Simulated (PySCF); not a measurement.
# Ra(81+), Ra(82+): ionisation energy in even-tempered 18s13p5d5f4g

Wanted: the ionisation energy of radium, up a ladder of methods.

Program: PySCF 2.14.0. Level of theory: unrestricted determinants in a Gaussian basis, no spin-orbit coupling in the energies. These are calculated values, not measurements, unless marked.

**1. The atom as given**

```
Element                                   : radium (Z = 88)
Basis                                     : an even-tempered Gaussian basis (18 s from 68 bohr⁻², ratio 2.2; 13 p from 88 bohr⁻², ratio 2.2; 5 d from 320 bohr⁻², ratio 2.4; 5 f from 490 bohr⁻², ratio 2.4; 4 g from 730 bohr⁻², ratio 2.4)
Hamiltonian                               : scalar relativity by spin-free X2C-1e
State 1                                   : Ra(81+): [He] 2s2 2p3, high-spin 4S determinant
State 2                                   : Ra(82+): [He] 2s2 2p2, high-spin 3P determinant
Methods                                   : UHF, LDA, PBE, PBE0, r2SCAN, BP86, TPSSh, MP2
Core shells frozen in the correlated runs : all electrons: nothing (for Ra(81+))
```

The outer shells:

Ra81+ [He] 2s2 2p3
```
[He] core
2s [↑↓]
2p [↑ ][↑ ][↑ ]
```

Ra82+ [He] 2s2 2p2
```
[He] core
2s [↑↓]
2p [↑ ][↑ ][  ]
```

One driver process ran all states and methods and kept the integrals in memory. Each run is shown as a PySCF script that sums up its settings (the driver passes frozen orbitals as a list and adds second-order terms of double hybrids); the logs are those of the runs themselves. The driver starts from symmetry-adapted Hartree-Fock orbitals, holds the occupation by maximum overlap and uses a logarithmic radial grid for functionals, so a plain start would take other cycles.

The integrals over 153 functions and the set-up took 3.6 s of CPU time.

**2. Ra(81+)**

**UHF**

input.py

```python
from pyscf import gto, scf, dft, mp, cc
mol = gto.M(atom="Ra 0 0 0", charge=81, spin=3, symmetry="D2h",
            basis=gto.etbs([(0, 18, 68, 2.2), (1, 13, 88, 2.2), (2, 5, 320, 2.4), (3, 5, 490, 2.4), (4, 4, 730, 2.4)]),
            nucmod="G")
mf = scf.UHF(mol).sfx2c1e()
mf.irrep_nelec = {'Ag': (2, 2), 'B1u': (1, 0), 'B2u': (1, 0), 'B3u': (1, 0)}
mf.kernel()
```

What it wrote:

```text
damping factor = 0
level_shift factor = 0
DIIS = <class 'pyscf.scf.diis.CDIIS'>
diis_start_cycle = 1
diis_space = 10
diis_damp = 0
SCF conv_tol = 1e-09
SCF conv_tol_grad = None
number electrons alpha = 5  beta = 2
cycle= 1 E= -13666.5096578502  delta_E= 3.64e-12  |g|= 8.43e-07  |ddm|= 9.09e-08
converged SCF energy = -13666.5096578502  <S^2> = 3.7500119  2S+1 = 4.000006
```

It used 17 s of CPU time after the integrals (shared host).

The occupied shells:

| shell | electrons | mean orbital energy (eV) | spread (eV) | rms radius (bohr) |
| --- | --- | --- | --- | --- |
| 1s α | 1 | -114253.7 | 0 | 0.0163 |
| 1s β | 1 | -114135.4 | 0 | 0.0163 |
| 2s α | 1 | -28033.3 | 0 | 0.0643 |
| 2s β | 1 | -27790.8 | 0 | 0.0643 |
| 2p α | 3 | -25213.7 | 0 | 0.0593 |

⟨S²⟩ = 3.750, ⟨L²⟩ = 0.00.

Spin-orbit constants on these orbitals (cm⁻¹; bare nucleus, screened nucleus, mean field): 2p 15880000, 15520000, 15450000.

The p, d and f levels are scalar averages; spin-orbit coupling splits them strongly at this Z. Spin-orbit coupling is strong in this species (close to jj coupling), so the high-spin LS determinant is a model state, not a physical level.

**LDA**

Changes to input.py:

```diff
@@ -4,3 +4,3 @@
             nucmod="G")
-mf = scf.UHF(mol).sfx2c1e()
+mf = dft.UKS(mol, xc="LDA,VWN").sfx2c1e()
 mf.irrep_nelec = {'Ag': (2, 2), 'B1u': (1, 0), 'B2u': (1, 0), 'B3u': (1, 0)}
```

What it wrote:

```text
damping factor = 0
level_shift factor = 0
DIIS = <class 'pyscf.scf.diis.CDIIS'>
diis_start_cycle = 1
diis_space = 10
diis_damp = 0
SCF conv_tol = 1e-09
SCF conv_tol_grad = None
number electrons alpha = 5  beta = 2
XC functionals = LDA,VWN
    P. A. M. Dirac.,  Math. Proc. Cambridge Philos. Soc. 26, 376 (1930)
    F. Bloch.,  Z. Phys. 57, 545 (1929)
    S. H. Vosko, L. Wilk, and M. Nusair.,  Can. J. Phys. 58, 1200 (1980)
cycle= 1 E= -13655.4421358759  delta_E= -0.0145  |g|= 0.0661  |ddm|= 0.00522
cycle= 2 E= -13655.4421374144  delta_E= -1.54e-06  |g|= 0.0014  |ddm|= 5.73e-05
cycle= 3 E= -13655.4421374155  delta_E= -1.15e-09  |g|= 8.88e-06  |ddm|= 1.59e-06
cycle= 4 E= -13655.4421374155  delta_E= 9.09e-12  |g|= 1.95e-08  |ddm|= 1.42e-08
converged SCF energy = -13655.4421374155  <S^2> = 3.7500043  2S+1 = 4.0000022
```

It used 0.91 s of CPU time after the integrals (shared host).

**PBE**

Changes to input.py:

```diff
@@ -4,3 +4,3 @@
             nucmod="G")
-mf = dft.UKS(mol, xc="LDA,VWN").sfx2c1e()
+mf = dft.UKS(mol, xc="PBE").sfx2c1e()
 mf.irrep_nelec = {'Ag': (2, 2), 'B1u': (1, 0), 'B2u': (1, 0), 'B3u': (1, 0)}
```

What it wrote:

```text
damping factor = 0
level_shift factor = 0
DIIS = <class 'pyscf.scf.diis.CDIIS'>
diis_start_cycle = 1
diis_space = 10
diis_damp = 0
SCF conv_tol = 1e-09
SCF conv_tol_grad = None
number electrons alpha = 5  beta = 2
XC functionals = PBE
    J. P. Perdew, K. Burke, and M. Ernzerhof.,  Phys. Rev. Lett. 77, 3865 (1996)
    J. P. Perdew, K. Burke, and M. Ernzerhof.,  Phys. Rev. Lett. 78, 1396 (1997)
    J. P. Perdew, K. Burke, and M. Ernzerhof.,  Phys. Rev. Lett. 77, 3865 (1996)
    J. P. Perdew, K. Burke, and M. Ernzerhof.,  Phys. Rev. Lett. 78, 1396 (1997)
cycle= 1 E= -13668.6337395205  delta_E= -0.0157  |g|= 0.0248  |ddm|= 0.00429
cycle= 2 E= -13668.633739586  delta_E= -6.55e-08  |g|= 0.00023  |ddm|= 1.08e-05
cycle= 3 E= -13668.633739586  delta_E= -1.82e-11  |g|= 2.47e-06  |ddm|= 1.26e-07
converged SCF energy = -13668.633739586  <S^2> = 3.7500048  2S+1 = 4.0000024
```

It used 0.83 s of CPU time after the integrals (shared host).

**PBE0**

Changes to input.py:

```diff
@@ -4,3 +4,3 @@
             nucmod="G")
-mf = dft.UKS(mol, xc="PBE").sfx2c1e()
+mf = dft.UKS(mol, xc="PBE0").sfx2c1e()
 mf.irrep_nelec = {'Ag': (2, 2), 'B1u': (1, 0), 'B2u': (1, 0), 'B3u': (1, 0)}
```

What it wrote:

```text
damping factor = 0
level_shift factor = 0
DIIS = <class 'pyscf.scf.diis.CDIIS'>
diis_start_cycle = 1
diis_space = 10
diis_damp = 0
SCF conv_tol = 1e-09
SCF conv_tol_grad = None
number electrons alpha = 5  beta = 2
XC functionals = PBE0
    C. Adamo and V. Barone.,  J. Chem. Phys. 110, 6158 (1999)
    M. Ernzerhof and G. E. Scuseria.,  J. Chem. Phys. 110, 5029 (1999)
cycle= 1 E= -13668.1537212925  delta_E= -0.00877  |g|= 0.0185  |ddm|= 0.00319
cycle= 2 E= -13668.1537213553  delta_E= -6.28e-08  |g|= 0.000143  |ddm|= 1.38e-05
cycle= 3 E= -13668.1537213553  delta_E= -1.82e-12  |g|= 1.89e-06  |ddm|= 1.25e-07
converged SCF energy = -13668.1537213553  <S^2> = 3.7500063  2S+1 = 4.0000031
```

CPU time 3.4 s on a shared host, the integrals not counted.

**r2SCAN**

Changes to input.py:

```diff
@@ -4,3 +4,3 @@
             nucmod="G")
-mf = dft.UKS(mol, xc="PBE0").sfx2c1e()
+mf = dft.UKS(mol, xc="R2SCAN").sfx2c1e()
 mf.irrep_nelec = {'Ag': (2, 2), 'B1u': (1, 0), 'B2u': (1, 0), 'B3u': (1, 0)}
```

What it wrote:

```text
damping factor = 0
level_shift factor = 0
DIIS = <class 'pyscf.scf.diis.CDIIS'>
diis_start_cycle = 1
diis_space = 10
diis_damp = 0
SCF conv_tol = 1e-09
SCF conv_tol_grad = None
number electrons alpha = 5  beta = 2
XC functionals = R2SCAN
    J. W. Furness, A. D. Kaplan, J. Ning, J. P. Perdew, and J. Sun.,  J. Phys. Chem. Lett. 11, 8208-8215 (2020)
    J. W. Furness, A. D. Kaplan, J. Ning, J. P. Perdew, and J. Sun.,  J. Phys. Chem. Lett. 11, 9248-9248 (2020)
    J. W. Furness, A. D. Kaplan, J. Ning, J. P. Perdew, and J. Sun.,  J. Phys. Chem. Lett. 11, 8208-8215 (2020)
    J. W. Furness, A. D. Kaplan, J. Ning, J. P. Perdew, and J. Sun.,  J. Phys. Chem. Lett. 11, 9248-9248 (2020)
cycle= 1 E= -13668.2439797624  delta_E= -0.00677  |g|= 0.023  |ddm|= 0.00399
cycle= 2 E= -13668.2439798312  delta_E= -6.89e-08  |g|= 0.000194  |ddm|= 1.46e-05
cycle= 3 E= -13668.2439798312  delta_E= 1.82e-12  |g|= 3.23e-06  |ddm|= 1.44e-07
converged SCF energy = -13668.2439798312  <S^2> = 3.7500083  2S+1 = 4.0000042
```

CPU time 2.2 s on a shared host, the integrals not counted.

**BP86**

Changes to input.py:

```diff
@@ -4,3 +4,3 @@
             nucmod="G")
-mf = dft.UKS(mol, xc="R2SCAN").sfx2c1e()
+mf = dft.UKS(mol, xc="B88,P86").sfx2c1e()
 mf.irrep_nelec = {'Ag': (2, 2), 'B1u': (1, 0), 'B2u': (1, 0), 'B3u': (1, 0)}
```

What it wrote:

```text
damping factor = 0
level_shift factor = 0
DIIS = <class 'pyscf.scf.diis.CDIIS'>
diis_start_cycle = 1
diis_space = 10
diis_damp = 0
SCF conv_tol = 1e-09
SCF conv_tol_grad = None
number electrons alpha = 5  beta = 2
XC functionals = B88,P86
    A. D. Becke.,  Phys. Rev. A 38, 3098 (1988)
    J. P. Perdew.,  Phys. Rev. B 33, 8822 (1986)
cycle= 1 E= -13670.1343519074  delta_E= -0.0157  |g|= 0.0284  |ddm|= 0.00393
cycle= 2 E= -13670.1343520619  delta_E= -1.54e-07  |g|= 0.000425  |ddm|= 1.73e-05
cycle= 3 E= -13670.134352062  delta_E= -7.28e-11  |g|= 4.78e-06  |ddm|= 4.16e-07
converged SCF energy = -13670.134352062  <S^2> = 3.7500047  2S+1 = 4.0000024
```

CPU time 0.83 s on a shared host, the integrals not counted.

**TPSSh**

Changes to input.py:

```diff
@@ -4,3 +4,3 @@
             nucmod="G")
-mf = dft.UKS(mol, xc="B88,P86").sfx2c1e()
+mf = dft.UKS(mol, xc="TPSSH").sfx2c1e()
 mf.irrep_nelec = {'Ag': (2, 2), 'B1u': (1, 0), 'B2u': (1, 0), 'B3u': (1, 0)}
```

What it wrote:

```text
damping factor = 0
level_shift factor = 0
DIIS = <class 'pyscf.scf.diis.CDIIS'>
diis_start_cycle = 1
diis_space = 10
diis_damp = 0
SCF conv_tol = 1e-09
SCF conv_tol_grad = None
number electrons alpha = 5  beta = 2
XC functionals = TPSSH
    V. N. Staroverov, G. E. Scuseria, J. Tao, and J. P. Perdew.,  J. Chem. Phys. 119, 12129 (2003)
cycle= 1 E= -13668.6054227749  delta_E= -0.00672  |g|= 0.0227  |ddm|= 0.00364
cycle= 2 E= -13668.605422845  delta_E= -7.01e-08  |g|= 0.000201  |ddm|= 1.69e-05
cycle= 3 E= -13668.605422845  delta_E= -1.82e-11  |g|= 3.4e-06  |ddm|= 1.91e-07
converged SCF energy = -13668.605422845  <S^2> = 3.7500063  2S+1 = 4.0000031
```

It used 4.8 s of CPU time after the integrals (shared host).

**MP2 (all electrons)**

Changes to input.py:

```diff
@@ -4,4 +4,5 @@
             nucmod="G")
-mf = dft.UKS(mol, xc="TPSSH").sfx2c1e()
+mf = scf.UHF(mol).sfx2c1e()
 mf.irrep_nelec = {'Ag': (2, 2), 'B1u': (1, 0), 'B2u': (1, 0), 'B3u': (1, 0)}
 mf.kernel()
+mp.UMP2(mf, frozen=[[145, 146, 147, 148, 149, 150, 151, 152], [145, 146, 147, 148, 149, 150, 151, 152]]).kernel()
```

No log was kept for this step.

It used 4.6 s of CPU time after the integrals (shared host).

With 7 electrons correlated, the MP2 correlation energy is -0.29034 hartree (-0.06008 same spin, -0.23026 opposite spin); the SCS form gives -0.29634. Largest pairs of shells: 2s-2p -0.1075, 1s-1s -0.0732, 2p-2p -0.0339, 1s-2p -0.0321, 1s-2s -0.0259.

At this charge the one-electron X2C treatment keeps the bare 1/r₁₂, with no two-electron picture change or Breit term, which inflates the 1s pair energies well beyond their four-component values.

Radial density 4πr²ρ of Ra(81+) at UHF, without picture-change correction:

| r (bohr) | density | spin density |
| --- | --- | --- |
| 0.000321 | 7.32 | 0.000 |
| 0.000540 | 13.9 | 0.001 |
| 0.000909 | 25.6 | 0.006 |
| 0.00153 | 45.0 | 0.026 |
| 0.00257 | 73.7 | 0.118 |
| 0.00432 | 107 | 0.534 |
| 0.00727 | 126 | 2.311 |
| 0.0122 | 108 | 8.804 |
| 0.0206 | 72.4 | 26.139 |
| 0.0346 | 80.3 | 49.336 |
| 0.0582 | 76.2 | 42.153 |
| 0.0979 | 17.4 | 9.278 |
| 0.165 | 0.352 | 0.204 |
| 0.277 | 0.000156 | 0.000 |

**3. Ra(82+): the ladder of methods**

**UHF**

input.py

```python
from pyscf import gto, scf, dft, mp, cc
mol = gto.M(atom="Ra 0 0 0", charge=82, spin=2, symmetry="D2h",
            basis=gto.etbs([(0, 18, 68, 2.2), (1, 13, 88, 2.2), (2, 5, 320, 2.4), (3, 5, 490, 2.4), (4, 4, 730, 2.4)]),
            nucmod="G")
mf = scf.UHF(mol).sfx2c1e()
mf.irrep_nelec = {'Ag': (2, 2), 'B1u': (1, 0), 'B2u': (1, 0)}
mf.kernel()
```

What it wrote:

```text
damping factor = 0
level_shift factor = 0
DIIS = <class 'pyscf.scf.diis.CDIIS'>
diis_start_cycle = 1
diis_space = 10
diis_damp = 0
SCF conv_tol = 1e-09
SCF conv_tol_grad = None
number electrons alpha = 4  beta = 2
cycle= 1 E= -12739.9957388444  delta_E= -0.00444  |g|= 0.0352  |ddm|= 0.00185
cycle= 2 E= -12739.9957400646  delta_E= -1.22e-06  |g|= 0.00061  |ddm|= 3.57e-05
cycle= 3 E= -12739.995740065  delta_E= -4.07e-10  |g|= 1.02e-06  |ddm|= 6.79e-07
converged SCF energy = -12739.995740065  <S^2> = 2.000014  2S+1 = 3.0000093
```

CPU time 17 s on a shared host, the integrals not counted.

The occupied shells:

| shell | electrons | mean orbital energy (eV) | spread (eV) | rms radius (bohr) |
| --- | --- | --- | --- | --- |
| 1s α | 1 | -114841.0 | 0 | 0.0163 |
| 1s β | 1 | -114761.3 | 0 | 0.0163 |
| 2s α | 1 | -28386.7 | 0 | 0.0640 |
| 2s β | 1 | -28224.5 | 0 | 0.0640 |
| 2p α | 2 | -25630.9 | 0 | 0.0590 |

⟨S²⟩ = 2.000, ⟨L²⟩ = 2.00.

Spin-orbit constants on these orbitals (cm⁻¹; bare nucleus, screened nucleus, mean field): 2p 16050000, 15680000, 15620000. To first order in LS coupling the lowest level has J = 0 and lies 1940 eV below the centre of the term.

Spin-orbit coupling is strong in this species (close to jj coupling), so the high-spin LS determinant is a model state, not a physical level.

**LDA**

Changes to input.py:

```diff
@@ -4,3 +4,3 @@
             nucmod="G")
-mf = scf.UHF(mol).sfx2c1e()
+mf = dft.UKS(mol, xc="LDA,VWN").sfx2c1e()
 mf.irrep_nelec = {'Ag': (2, 2), 'B1u': (1, 0), 'B2u': (1, 0)}
```

What it wrote:

```text
damping factor = 0
level_shift factor = 0
DIIS = <class 'pyscf.scf.diis.CDIIS'>
diis_start_cycle = 1
diis_space = 10
diis_damp = 0
SCF conv_tol = 1e-09
SCF conv_tol_grad = None
number electrons alpha = 4  beta = 2
XC functionals = LDA,VWN
    P. A. M. Dirac.,  Math. Proc. Cambridge Philos. Soc. 26, 376 (1930)
    F. Bloch.,  Z. Phys. 57, 545 (1929)
    S. H. Vosko, L. Wilk, and M. Nusair.,  Can. J. Phys. 58, 1200 (1980)
cycle= 1 E= -12729.3423630831  delta_E= -0.0149  |g|= 0.0637  |ddm|= 0.00415
cycle= 2 E= -12729.3423642862  delta_E= -1.2e-06  |g|= 0.00111  |ddm|= 4.73e-05
cycle= 3 E= -12729.3423642867  delta_E= -5.46e-10  |g|= 4.7e-06  |ddm|= 1.12e-06
converged SCF energy = -12729.3423642867  <S^2> = 2.0000039  2S+1 = 3.0000026
```

CPU time 0.75 s on a shared host, the integrals not counted.

**PBE**

Changes to input.py:

```diff
@@ -4,3 +4,3 @@
             nucmod="G")
-mf = dft.UKS(mol, xc="LDA,VWN").sfx2c1e()
+mf = dft.UKS(mol, xc="PBE").sfx2c1e()
 mf.irrep_nelec = {'Ag': (2, 2), 'B1u': (1, 0), 'B2u': (1, 0)}
```

What it wrote:

```text
damping factor = 0
level_shift factor = 0
DIIS = <class 'pyscf.scf.diis.CDIIS'>
diis_start_cycle = 1
diis_space = 10
diis_damp = 0
SCF conv_tol = 1e-09
SCF conv_tol_grad = None
number electrons alpha = 4  beta = 2
XC functionals = PBE
    J. P. Perdew, K. Burke, and M. Ernzerhof.,  Phys. Rev. Lett. 77, 3865 (1996)
    J. P. Perdew, K. Burke, and M. Ernzerhof.,  Phys. Rev. Lett. 78, 1396 (1997)
    J. P. Perdew, K. Burke, and M. Ernzerhof.,  Phys. Rev. Lett. 77, 3865 (1996)
    J. P. Perdew, K. Burke, and M. Ernzerhof.,  Phys. Rev. Lett. 78, 1396 (1997)
cycle= 1 E= -12742.4021231677  delta_E= -0.0168  |g|= 0.0264  |ddm|= 0.00373
cycle= 2 E= -12742.4021233233  delta_E= -1.56e-07  |g|= 0.000261  |ddm|= 1.35e-05
cycle= 3 E= -12742.4021233233  delta_E= -1.64e-11  |g|= 3.27e-06  |ddm|= 1.99e-07
converged SCF energy = -12742.4021233233  <S^2> = 2.0000051  2S+1 = 3.0000034
```

It used 0.82 s of CPU time after the integrals (shared host).

**PBE0**

Changes to input.py:

```diff
@@ -4,3 +4,3 @@
             nucmod="G")
-mf = dft.UKS(mol, xc="PBE").sfx2c1e()
+mf = dft.UKS(mol, xc="PBE0").sfx2c1e()
 mf.irrep_nelec = {'Ag': (2, 2), 'B1u': (1, 0), 'B2u': (1, 0)}
```

What it wrote:

```text
damping factor = 0
level_shift factor = 0
DIIS = <class 'pyscf.scf.diis.CDIIS'>
diis_start_cycle = 1
diis_space = 10
diis_damp = 0
SCF conv_tol = 1e-09
SCF conv_tol_grad = None
number electrons alpha = 4  beta = 2
XC functionals = PBE0
    C. Adamo and V. Barone.,  J. Chem. Phys. 110, 6158 (1999)
    M. Ernzerhof and G. E. Scuseria.,  J. Chem. Phys. 110, 5029 (1999)
cycle= 1 E= -12741.839758985  delta_E= -0.0106  |g|= 0.0231  |ddm|= 0.00293
cycle= 2 E= -12741.8397592252  delta_E= -2.4e-07  |g|= 0.0002  |ddm|= 1.7e-05
cycle= 3 E= -12741.8397592252  delta_E= -2.18e-11  |g|= 2.43e-06  |ddm|= 1.76e-07
converged SCF energy = -12741.8397592252  <S^2> = 2.0000068  2S+1 = 3.0000046
```

It used 3.4 s of CPU time after the integrals (shared host).

**r2SCAN**

Changes to input.py:

```diff
@@ -4,3 +4,3 @@
             nucmod="G")
-mf = dft.UKS(mol, xc="PBE0").sfx2c1e()
+mf = dft.UKS(mol, xc="R2SCAN").sfx2c1e()
 mf.irrep_nelec = {'Ag': (2, 2), 'B1u': (1, 0), 'B2u': (1, 0)}
```

What it wrote:

```text
damping factor = 0
level_shift factor = 0
DIIS = <class 'pyscf.scf.diis.CDIIS'>
diis_start_cycle = 1
diis_space = 10
diis_damp = 0
SCF conv_tol = 1e-09
SCF conv_tol_grad = None
number electrons alpha = 4  beta = 2
XC functionals = R2SCAN
    J. W. Furness, A. D. Kaplan, J. Ning, J. P. Perdew, and J. Sun.,  J. Phys. Chem. Lett. 11, 8208-8215 (2020)
    J. W. Furness, A. D. Kaplan, J. Ning, J. P. Perdew, and J. Sun.,  J. Phys. Chem. Lett. 11, 9248-9248 (2020)
    J. W. Furness, A. D. Kaplan, J. Ning, J. P. Perdew, and J. Sun.,  J. Phys. Chem. Lett. 11, 8208-8215 (2020)
    J. W. Furness, A. D. Kaplan, J. Ning, J. P. Perdew, and J. Sun.,  J. Phys. Chem. Lett. 11, 9248-9248 (2020)
cycle= 1 E= -12741.7006973335  delta_E= -0.00978  |g|= 0.028  |ddm|= 0.00403
cycle= 2 E= -12741.7006976271  delta_E= -2.94e-07  |g|= 0.000227  |ddm|= 2e-05
cycle= 3 E= -12741.7006976271  delta_E= -2.55e-11  |g|= 2.88e-06  |ddm|= 1.78e-07
converged SCF energy = -12741.7006976271  <S^2> = 2.0000095  2S+1 = 3.0000063
```

It used 2.2 s of CPU time after the integrals (shared host).

**BP86**

Changes to input.py:

```diff
@@ -4,3 +4,3 @@
             nucmod="G")
-mf = dft.UKS(mol, xc="R2SCAN").sfx2c1e()
+mf = dft.UKS(mol, xc="B88,P86").sfx2c1e()
 mf.irrep_nelec = {'Ag': (2, 2), 'B1u': (1, 0), 'B2u': (1, 0)}
```

What it wrote:

```text
damping factor = 0
level_shift factor = 0
DIIS = <class 'pyscf.scf.diis.CDIIS'>
diis_start_cycle = 1
diis_space = 10
diis_damp = 0
SCF conv_tol = 1e-09
SCF conv_tol_grad = None
number electrons alpha = 4  beta = 2
XC functionals = B88,P86
    A. D. Becke.,  Phys. Rev. A 38, 3098 (1988)
    J. P. Perdew.,  Phys. Rev. B 33, 8822 (1986)
cycle= 1 E= -12743.8171196188  delta_E= -0.0168  |g|= 0.0292  |ddm|= 0.00329
cycle= 2 E= -12743.8171198508  delta_E= -2.32e-07  |g|= 0.000395  |ddm|= 1.98e-05
cycle= 3 E= -12743.8171198509  delta_E= -6.18e-11  |g|= 4.1e-06  |ddm|= 3.66e-07
converged SCF energy = -12743.8171198509  <S^2> = 2.000005  2S+1 = 3.0000033
```

CPU time 0.83 s on a shared host, the integrals not counted.

**TPSSh**

Changes to input.py:

```diff
@@ -4,3 +4,3 @@
             nucmod="G")
-mf = dft.UKS(mol, xc="B88,P86").sfx2c1e()
+mf = dft.UKS(mol, xc="TPSSH").sfx2c1e()
 mf.irrep_nelec = {'Ag': (2, 2), 'B1u': (1, 0), 'B2u': (1, 0)}
```

What it wrote:

```text
damping factor = 0
level_shift factor = 0
DIIS = <class 'pyscf.scf.diis.CDIIS'>
diis_start_cycle = 1
diis_space = 10
diis_damp = 0
SCF conv_tol = 1e-09
SCF conv_tol_grad = None
number electrons alpha = 4  beta = 2
XC functionals = TPSSH
    V. N. Staroverov, G. E. Scuseria, J. Tao, and J. P. Perdew.,  J. Chem. Phys. 119, 12129 (2003)
cycle= 1 E= -12742.3202539222  delta_E= -0.00866  |g|= 0.0267  |ddm|= 0.00337
cycle= 2 E= -12742.3202541581  delta_E= -2.36e-07  |g|= 0.000235  |ddm|= 1.92e-05
cycle= 3 E= -12742.3202541581  delta_E= -3.64e-11  |g|= 3.48e-06  |ddm|= 2.08e-07
converged SCF energy = -12742.3202541581  <S^2> = 2.000007  2S+1 = 3.0000046
```

It used 4.8 s of CPU time after the integrals (shared host).

**MP2 (all electrons)**

Changes to input.py:

```diff
@@ -4,4 +4,5 @@
             nucmod="G")
-mf = dft.UKS(mol, xc="TPSSH").sfx2c1e()
+mf = scf.UHF(mol).sfx2c1e()
 mf.irrep_nelec = {'Ag': (2, 2), 'B1u': (1, 0), 'B2u': (1, 0)}
 mf.kernel()
+mp.UMP2(mf, frozen=[[145, 146, 147, 148, 149, 150, 151, 152], [145, 146, 147, 148, 149, 150, 151, 152]]).kernel()
```

No log was kept for this step.

It used 4.1 s of CPU time after the integrals (shared host).

With 6 electrons correlated, the MP2 correlation energy is -0.27032 hartree (-0.03409 same spin, -0.23623 opposite spin); the SCS form gives -0.29484. Largest pairs of shells: 2s-2p -0.0776, 1s-1s -0.0745, 2s-2s -0.0569, 1s-2s -0.0279, 1s-2p -0.0221.

Radial density 4πr²ρ of Ra(82+) at UHF, without picture-change correction:

| r (bohr) | density | spin density |
| --- | --- | --- |
| 0.000321 | 7.34 | 0.000 |
| 0.000540 | 13.9 | 0.001 |
| 0.000909 | 25.7 | 0.004 |
| 0.00153 | 45.1 | 0.017 |
| 0.00257 | 73.8 | 0.080 |
| 0.00432 | 107 | 0.361 |
| 0.00727 | 125 | 1.562 |
| 0.0122 | 105 | 5.948 |
| 0.0206 | 63.9 | 17.633 |
| 0.0346 | 64.3 | 33.157 |
| 0.0582 | 62.2 | 28.080 |
| 0.0979 | 14.1 | 6.062 |
| 0.165 | 0.269 | 0.128 |
| 0.277 | 0.000114 | 0.000 |

**4. Orbital energies side by side**

Highest occupied Hartree-Fock shell of each state: Ra(81+) 2p α at -25213.7 eV; Ra(82+) 2p α at -25630.9 eV.

**5. Differences of total energies**

Ionisation energy: Ra(81+) [He] 2s2 2p3 (4S) → Ra(82+) [He] 2s2 2p2 (3P).

| method | value (eV) | less the reference (eV) | CPU time, both states (s) |
| --- | --- | --- | --- |
| UHF | 25211.7 | +1051.7 | 34 |
| LDA | 25200.5 | +1040.5 | 1.7 |
| PBE | 25204.0 | +1044.0 | 1.6 |
| PBE0 | 25206.3 | +1046.3 | 6.8 |
| r2SCAN | 25212.5 | +1052.5 | 4.4 |
| BP86 | 25206.4 | +1046.4 | 1.7 |
| TPSSh | 25205.5 | +1045.5 | 9.6 |
| MP2 (all electrons) | 25212.3 | +1052.3 | 42 |
| SCS-MP2 (all electrons) | 25211.8 | +1051.8 | 42 |

Reference: 24160 ± 160 eV (theoretical estimate listed by NIST; NIST Atomic Spectra Database, ionization energies). Spin-orbit coupling is strong in these open shells (close to jj coupling). The scalar numbers leave it out, so it can dominate the gap to the real levels. The tabulated ground level of one species does not belong to the high-spin term computed here, so part of the gap to the reference is the choice of state. For this ion Breit and QED terms and the two-electron picture change, all absent here, are large against electron correlation.

Times are CPU seconds on a shared host without the integrals; correlated rows include their Hartree-Fock run, whose time holds the symmetry-adapted start and any spin-orbit constants, while functionals begin from orbitals already made.

**6. Outcome**

```
                  quantity                                                               value
ionisation energy, Ra(81+)  UHF 25211.7, MP2 (all electrons) 25212.3 eV; reference 24160 ± 160
```

**Reading.** The methods span 12.068 eV, from LDA (25200.5) to r2SCAN (25212.5). The reference is uncertain or not like for like (spin-orbit coupling or other relativistic terms), so no ranking of close methods is drawn. All values hold for this basis alone; no basis-set limit was taken.
